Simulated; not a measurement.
**C3H4BCl: vertical energies of changing the electron count, by script**

What does it cost to change the electron count of C3H4BCl? Wanted for C3H4BCl: vertical energies of changing the electron count. SMILES: C#CB(C)Cl.

Computed with the Python package of the program. Level of theory: PBE0+D4/def2-SVP.

## 1. Starting point

Bond lengths: C1–C2 1.237 Å, C2–B3 1.562 Å, B3–C4 1.535 Å, B3–Cl5 1.835 Å, C1–H6 1.041 Å, C4–H7 1.090 Å, C4–H8 1.137 Å, C4–H9 1.176 Å. Angles: C1–C2–B3 177.8°, C2–C1–H6 173.0°, C2–B3–C4 116.7°, C2–B3–Cl5 119.4°, C4–B3–Cl5 123.8°, B3–C4–H7 114.8°, B3–C4–H8 107.2°, B3–C4–H9 110.9°, H7–C4–H8 108.5°, H7–C4–H9 109.4°, H8–C4–H9 105.6°.

No structure file is read: the coordinates are typed or built in the script.

## 2. Script

Input file ip.py:

```python
import dft as az


def total_energy(molecule, charge=0, unpaired=0):
    calc = molecule.calculation().basis(gaussian='def2-SVP').functional('PBE0', dispersion='d4')
    if charge:
        calc = calc.charge(charge)
    if unpaired:
        calc = calc.spin('collinear', total=unpaired)
    report = calc.run(threads=1, pin='off').report
    if report['published_state_doubts']:
        print('  doubts:', report['published_state_doubts'])
    return report['free_energy_ev']


def main() -> None:
    geometry_ang = [
        ('C', [2.0272, 1.2333, 0.5224]),
        ('C', [0.9926, 0.7762, 0.0217]),
        ('B', [-0.2874, 0.1448, -0.6123]),
        ('C', [-0.9884, -0.9553, 0.1971]),
        ('Cl', [-0.8104, 0.6669, -2.2918]),
        ('H', [2.8412, 1.7323, 0.9378]),
        ('H', [-0.372, -1.8283, 0.4129]),
        ('H', [-1.892, -1.2915, -0.4062]),
        ('H', [-1.4224, -0.5247, 1.2014]),
    ]
    geometry = az.Crystal.molecule()
    for symbol, xyz in geometry_ang:
        geometry = geometry.atom(symbol, xyz)

    parent = total_energy(geometry, 0, 0)
    cation = total_energy(geometry, 1, 1)
    print(f'E(N)   = {parent:.5f} eV')
    print(f'E(N-1) = {cation:.5f} eV  (1 unpaired)')
    print(f'vertical ionisation energy {cation - parent:.3f} eV')


if __name__ == '__main__':
    main()
```

## 3. The run

Launch:

```bash
$ python ip.py
```

What it wrote:

```text
E(N)   = -16358.94222 eV
E(N-1) = -16348.50502 eV  (1 unpaired)
vertical ionisation energy 10.437 eV
```

Wall time 17 s (1 thread of Arm Neoverse V2, shared host); peak memory 0.3 GiB.

Lines on the test bed's own set-up are left out of the output.

## 4. The engine's runs

From the records of these 2 runs:

| run | system | unpaired or total moment | energy (eV) | <S²> | SCF cycles | CPU time (s) |
| --- | --- | --- | --- | --- | --- | --- |
| 1 | C3H4BCl | not set | -16358.9422 | 0.00 | 16 | 1.9 |
| 2 | C3H4BCl, charge +1 | 1 | -16348.5050 | 0.75 | 84 | 15 |

Totals carry meaning only in balanced differences at one level of theory.

## 5. Results

| quantity | value |
| --- | --- |
| vertical ionisation energy | 10.437 eV |
| runs compared | 2 |

**Reading.** The ionisation energy is a difference of two total energies at the neutral geometry. At this unrelaxed geometry removing an electron costs 10.44 eV. The geometry is a force-field or estimated start, not a minimum of this method, and the basis set is short of its limit. All parts are taken at fixed geometry, without zero-point energy. At an unrelaxed start these energies can be a whole eV from those at the minimum, and a small affinity can change sign.
